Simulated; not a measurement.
# Be4Cd3: a trial structure relaxed

Where does this trial cell of Be4Cd3 go when cell and atoms are let free?

Method: DFT PBE, scalar-relativistic, plane waves, PAW.

## (1) Starting point

The structure is cubic, space group Pm-3m (No. 221). The conventional cell has a = 4.824 Å, b = 4.824 Å, c = 4.824 Å, α = 90.00°, β = 90.00°, γ = 90.00°. Be (site symmetry 4/mmm) is surrounded by 4 Cd at 2.41 Å. Be (site symmetry m-3m) has 6 Cd at 2.41 Å as nearest neighbours. Cd (site symmetry 4/mmm) is surrounded by 6 Be at 2.41 Å.

As a file:

```cif
data_structure
_symmetry_space_group_name_H-M 'Pm-3m'
_symmetry_Int_Tables_number 221
_cell_length_a 4.8244
_cell_length_b 4.8244
_cell_length_c 4.8244
_cell_angle_alpha 90.000
_cell_angle_beta 90.000
_cell_angle_gamma 90.000
_cell_volume 112.28
loop_
_atom_site_label
_atom_site_type_symbol
_atom_site_symmetry_multiplicity
_atom_site_Wyckoff_symbol
_atom_site_fract_x
_atom_site_fract_y
_atom_site_fract_z
_atom_site_occupancy
Be1 Be 3 d 0.50000 0.00000 0.00000 1
Be2 Be 1 b 0.50000 0.50000 0.50000 1
Cd1 Cd 3 c 0.00000 0.50000 0.50000 1
```

The cell is invented: random cell by space group and Wyckoff sites (Pm-3m, No. 221). Its size is a rough estimate.

## (2) Probe: one point on a coarse mesh

input.yaml reads:

```yaml
crystal:
  lattice:
    - [4.82435153, 0.0, 0.0]
    - [0.0, 4.82435153, 0.0]
    - [0.0, 0.0, 4.82435153]
  atoms:
    - { symbol: Be, position: [0.5, 0.0, 0.0] }
    - { symbol: Be, position: [0.0, 0.5, 0.0] }
    - { symbol: Be, position: [0.0, 0.0, 0.5] }
    - { symbol: Be, position: [0.5, 0.5, 0.5] }
    - { symbol: Cd, position: [0.0, 0.5, 0.5] }
    - { symbol: Cd, position: [0.5, 0.0, 0.5] }
    - { symbol: Cd, position: [0.5, 0.5, 0.0] }
basis:
  ecutwfc: 420
kpoints:
  mp_grid: { grid: [4, 4, 4] }
hamiltonian:
  xc: pbe
scf:
  occupations: { method: gaussian, width: 0.1 }
  lower_state_search: "off"
output:
  forces: true
  stress: true
  eigenvalues: true
```

On the command line:

```
dft run input.yaml --threads 1 --pin off --max-ram 2048MiB --backend cpu --events-out ev --progress --plain --runs-dir out
```

The program printed, shortened:

```text
Warning: RAYON_NUM_THREADS=1 ignored (pool sized by the plan → 1); use --threads N
[...]
Pseudopotentials: kind: paw
Pseudopotential: Be, paw, valence charge 2, recommended cutoff 420 eV (normal), Be.paw
Pseudopotential: Cd, paw, valence charge 20, recommended cutoff 420 eV (normal), Cd.paw
Functional definition: PBE
[...]
Crystal: 7 atoms, lattice volume = 112.284 Å³
Basis set: ecut = 420 eV, 2109 PW (Γ), exchange–correlation on 72×72×72 points (8 copies of the dense FFT grid, shifted against one another)
Bands: 41, of which v1, the nominal top of the filled ones, is band 34 counted from 1 (33 counted from 0)
Symmetry: 48 space group operations
Space group: Pm-3m (ITA 221), of the structure as read, at distance tolerance 4.8e-5 Å
k-points: 10 of 64
[...]
SCF iter   1: F=—  HF=-25127.227962 eV  |F-HF|=—  |Δ(HF+E_count)|=         —  Δρ=2.99e-3  dr2=1.90e-2  ethr=1.77e-3  ⟨swp⟩=7.8  Hψ=1703  notcnv=0  defer=2
[...]
SCF iter   7: F=-25127.224614 eV  HF=-25127.224614 eV  |F-HF|=3.34e-8  |Δ(HF+E_count)|=   1.66e-7  Δρ=1.01e-5  dr2=8.78e-8  ethr=1.47e-10  ⟨swp⟩=7.8  Hψ=1715  notcnv=0
[...]
SCF converged after 7 iterations
Free energy (F): -25127.224614 eV
[...]
E sigma→0 (E₀):  -25127.215474 eV
Entropy (-TS):   -0.018280 eV (-2.611 meV/atom)
Fermi energy:    10.531117 eV
[...]
--- Forces (eV/Å), atoms counted from 1 ---
  atom   1  Be    -0.00000000     0.00000000     0.00000000
  atom   2  Be     0.00000000     0.00000000     0.00000000
  atom   3  Be     0.00000000    -0.00000000     0.00000000
  atom   4  Be     0.00000000     0.00000000     0.00000000
  atom   5  Cd     0.00000000    -0.00000000     0.00000000
  atom   6  Cd     0.00000000    -0.00000000     0.00000000
  atom   7  Cd     0.00000000     0.00000000    -0.00000000
[...]
--- Stress (GPa, compression-positive) ---
        8.954931       0.000000       0.000000
        0.000000       8.954931       0.000000
        0.000000       0.000000       8.954931
  P = ⅓ Tr σ = 8.9549 GPa (89.549 kbar)
--- Band table (eV; the first three rows and the last of 10) ---
[...]
```

Wall time 2.5 s (1 thread of Arm Neoverse V2, shared host); peak memory 0.34 GiB.

Read-out: pressure 9.0 GPa, largest force 0.00 eV/Å, gap on this mesh none (metal). A guess like this is first relaxed loosely on the coarse mesh.

## (3) A loose first relaxation

Changes to input.yaml since step 2:

```diff
@@ -26 +26,6 @@
   eigenvalues: true
+relax:
+  adjacent_minimum: "off"
+  f_tol: 0.04
+  max_steps: 70
+  cell: { stress_tol: 0.4 }
```

On the command line:

```
dft run input.yaml --threads 1 --pin off --max-ram 2048MiB --backend cpu --events-out ev --progress --plain --runs-dir out
```

The program printed, shortened:

```text
Warning: RAYON_NUM_THREADS=1 ignored (pool sized by the plan → 1); use --threads N
[...]
Pseudopotentials: kind: paw
Pseudopotential: Be, paw, valence charge 2, recommended cutoff 420 eV (normal), Be.paw
Pseudopotential: Cd, paw, valence charge 20, recommended cutoff 420 eV (normal), Cd.paw
Functional definition: PBE
[...]
Crystal: 7 atoms, lattice volume = 112.284 Å³
Basis set: ecut = 420 eV, 2109 PW (Γ), exchange–correlation on 72×72×72 points (8 copies of the dense FFT grid, shifted against one another)
Bands: 41, of which v1, the nominal top of the filled ones, is band 34 counted from 1 (33 counted from 0)
Symmetry: 48 space group operations
Space group: Pm-3m (ITA 221), of the structure as read, at distance tolerance 4.8e-5 Å
k-points: 10 of 64
[...]
SCF iter   1: F=—  HF=-25127.227962 eV  |F-HF|=—  |Δ(HF+E_count)|=         —  Δρ=2.99e-3  dr2=1.90e-2  ethr=1.77e-3  ⟨swp⟩=7.8  Hψ=1703  notcnv=0  defer=2
[...]
        0.000000       0.000000       0.008878
  P = ⅓ Tr σ = 0.0089 GPa (0.089 kbar)
--- Band table (eV; the first three rows and the last of 10) ---
[...]
--- Relaxed structure (2 steps of the walk, 2 accepted, 1 SCFs on fresh bases) ---
  F+E_penalty+E_count = -25127.61002479 eV   max|allowed force component| = 3.730e-29 eV/Å   (the final SCF, on the basis selected at the relaxed cell)
  cell:  # Å, volume = 128.2300 Å³
    - [5.042701237063371, -1.0351873451081393e-33, 2.0543252740130518e-33]
    - [-1.0351873451081393e-33, 5.042701237063371, 0.0]
    - [2.0543252740130518e-33, 0.0, 5.042701237063371]
  atoms:
    - { symbol: Be, position: [0.5, 3.1095468188948165e-38, -4.177003189566265e-39] }
    - { symbol: Be, position: [6.868849689502317e-38, 0.5, 2.320557327534876e-39] }
    - { symbol: Be, position: [4.2698254826644113e-38, 1.485156689622321e-38, 0.5] }
    - { symbol: Be, position: [0.5, 0.5, 0.5] }
    - { symbol: Cd, position: [5.569337586081226e-38, 0.5, 0.5] }
    - { symbol: Cd, position: [0.5, 2.1349127413300675e-38, 0.5] }
    - { symbol: Cd, position: [0.5, 0.5, 3.8057140171565734e-38] }
```

Run time: 8.9 s. Hardware: 1 thread of Arm Neoverse V2, shared host; peak memory 0.37 GiB.

The steps of the relaxation:

| step | energy from step 1 (eV/cell) | largest force component (eV/Å) | pressure (GPa) | volume (Å³) |
| --- | --- | --- | --- | --- |
| 1 | 0.0000 | 0.0000 | 8.95 | 112.28 |
| 2 | -0.3810 | 0.0000 | 0.01 | 128.23 |
| 3 | -0.3854 | 0.0000 | 0.01 | 128.23 |

Step 1 is the start. Step 3 repeats the geometry before it on a plane-wave basis chosen anew for that cell, so its energy need not be comparable with the rows above.

|  | before | after | change |
| --- | --- | --- | --- |
| a (Å) | 4.824 | 5.043 | +4.5 % |
| b (Å) | 4.824 | 5.043 | +4.5 % |
| c (Å) | 4.824 | 5.043 | +4.5 % |
| volume (Å³/atom) | 16.04 | 18.32 | +14.2 % |
| shortest distance (Å) | 2.412 | 2.521 | +4.5 % |
| space group (0.01 Å) | Pm-3m | Pm-3m | same |

The run keeps the 48 symmetry operations of the start, so it could not have lowered the symmetry.

## (4) Final relaxation

The end of the coarse run is made exact in the group found at a tolerance of 0.06 Å and reduced to its primitive cell.

input.yaml reads:

```yaml
crystal:
  lattice:
    - [5.0427012371, 0.0, 0.0]
    - [0.0, 5.0427012371, 0.0]
    - [0.0, 0.0, 5.0427012371]
  atoms:
    - { symbol: Be, position: [0.5, 0.0, 0.0] }
    - { symbol: Be, position: [0.0, 0.5, 0.0] }
    - { symbol: Be, position: [0.0, 0.0, 0.5] }
    - { symbol: Be, position: [0.5, 0.5, 0.5] }
    - { symbol: Cd, position: [0.0, 0.5, 0.5] }
    - { symbol: Cd, position: [0.5, 0.0, 0.5] }
    - { symbol: Cd, position: [0.5, 0.5, 0.0] }
basis:
  ecutwfc: 420
kpoints:
  mp_grid: { grid: [8, 8, 8] }
hamiltonian:
  xc: pbe
scf:
  occupations: { method: gaussian, width: 0.1 }
output:
  forces: true
  stress: true
  eigenvalues: true
relax:
  adjacent_minimum: "off"
  f_tol: 0.01
  max_steps: 80
  cell: { stress_tol: 0.05 }
```

On the command line:

```
dft run input.yaml --threads 1 --pin off --max-ram 2048MiB --backend cpu --events-out ev --progress --plain --runs-dir out
```

The program printed, shortened:

```text
Warning: RAYON_NUM_THREADS=1 ignored (pool sized by the plan → 1); use --threads N
[...]
Pseudopotentials: kind: paw
Pseudopotential: Be, paw, valence charge 2, recommended cutoff 420 eV (normal), Be.paw
Pseudopotential: Cd, paw, valence charge 20, recommended cutoff 420 eV (normal), Cd.paw
Functional definition: PBE
[...]
Crystal: 7 atoms, lattice volume = 128.230 Å³
Basis set: ecut = 420 eV, 2517 PW (Γ), exchange–correlation on 72×72×72 points (8 copies of the dense FFT grid, shifted against one another)
Bands: 41, of which v1, the nominal top of the filled ones, is band 34 counted from 1 (33 counted from 0)
Symmetry: 48 space group operations
Space group: Pm-3m (ITA 221), of the structure as read, at distance tolerance 5.0e-5 Å
k-points: 35 of 512
[...]
SCF iter   1: F=—  HF=-25127.513482 eV  |F-HF|=—  |Δ(HF+E_count)|=         —  Δρ=3.92e-3  dr2=7.32e-2  ethr=1.77e-3  ⟨swp⟩=7.4  Hψ=6006  notcnv=0  defer=6
[...]
  P = ⅓ Tr σ = 0.0450 GPa (0.450 kbar)
--- Band table (eV; the first three rows and the last of 35) ---
[...]
--- Relaxed structure (2 steps of the walk, 2 accepted, 1 SCFs on fresh bases) ---
  F+E_penalty+E_count = -25127.49808238 eV   max|allowed force component| = 4.602e-29 eV/Å   (the final SCF, on the basis selected at the relaxed cell)
  cell:  # Å, volume = 127.5317 Å³
    - [5.033530442476462, -8.024708101613483e-35, -1.6049416203226965e-35]
    - [-8.024708101613483e-35, 5.033530442476462, -3.209883240645393e-35]
    - [1.1234591342258874e-34, -3.209883240645393e-35, 5.033530442476462]
  atoms:
    - { symbol: Be, position: [0.5, 2.273358697566511e-35, -1.2730808706372462e-35] }
    - { symbol: Be, position: [9.729975225584665e-35, 0.5, 3.1827021765931147e-35] }
    - { symbol: Be, position: [4.637651743035682e-35, 2.273358697566511e-35, 0.5] }
    - { symbol: Be, position: [0.5, 0.5, 0.5] }
    - { symbol: Cd, position: [3.364570872398436e-35, 0.5, 0.5] }
    - { symbol: Cd, position: [0.5, -4.092045655619719e-35, 0.5] }
    - { symbol: Cd, position: [0.5, 0.5, -3.819242611911739e-35] }
```

It took 28 s on 1 thread of Arm Neoverse V2, shared host; peak memory 0.44 GiB.

Step by step:

```
step  energy from step 1 (eV/cell)  largest force component (eV/Å)  pressure (GPa)  volume (Å³)
   1                        0.0000                          0.0000           -0.22       128.23
   2                       -0.0006                          0.0000            0.04       127.53
   3                       -0.0004                          0.0000            0.04       127.53
```

Step 1 is the start. Step 3 repeats the geometry before it on a plane-wave basis chosen anew for that cell, so its energy need not be comparable with the rows above.

|  | before | after | change |
| --- | --- | --- | --- |
| a (Å) | 5.043 | 5.034 | -0.2 % |
| b (Å) | 5.043 | 5.034 | -0.2 % |
| c (Å) | 5.043 | 5.034 | -0.2 % |
| volume (Å³/atom) | 18.32 | 18.22 | -0.5 % |
| shortest distance (Å) | 2.521 | 2.517 | -0.2 % |
| space group (0.01 Å) | Pm-3m | Pm-3m | same |

Forces and stress were held to the start's 48 operations: a distortion of lower symmetry was not tested.

## (5) Summary of results

| quantity | value |
| --- | --- |
| symmetry at the end (tolerance 0.05 Å) | space group Pm-3m (No. 221) |
| conventional cell | a = 5.034 Å, b = 5.034 Å, c = 5.034 Å, α = 90.00°, β = 90.00°, γ = 90.00° |
| volume | 18.22 Å³/atom |
| energy over the elements | +0.99 eV/atom |
| gap on the mesh | none (metal) |

In words: The space group Pm-3m (No. 221) is kept, and the volume per atom grows by 13.6 % from the first guess. With a positive formation energy it can't be a ground state. No finished test with a distortion of lower symmetry is shown, so the end may be a saddle point.
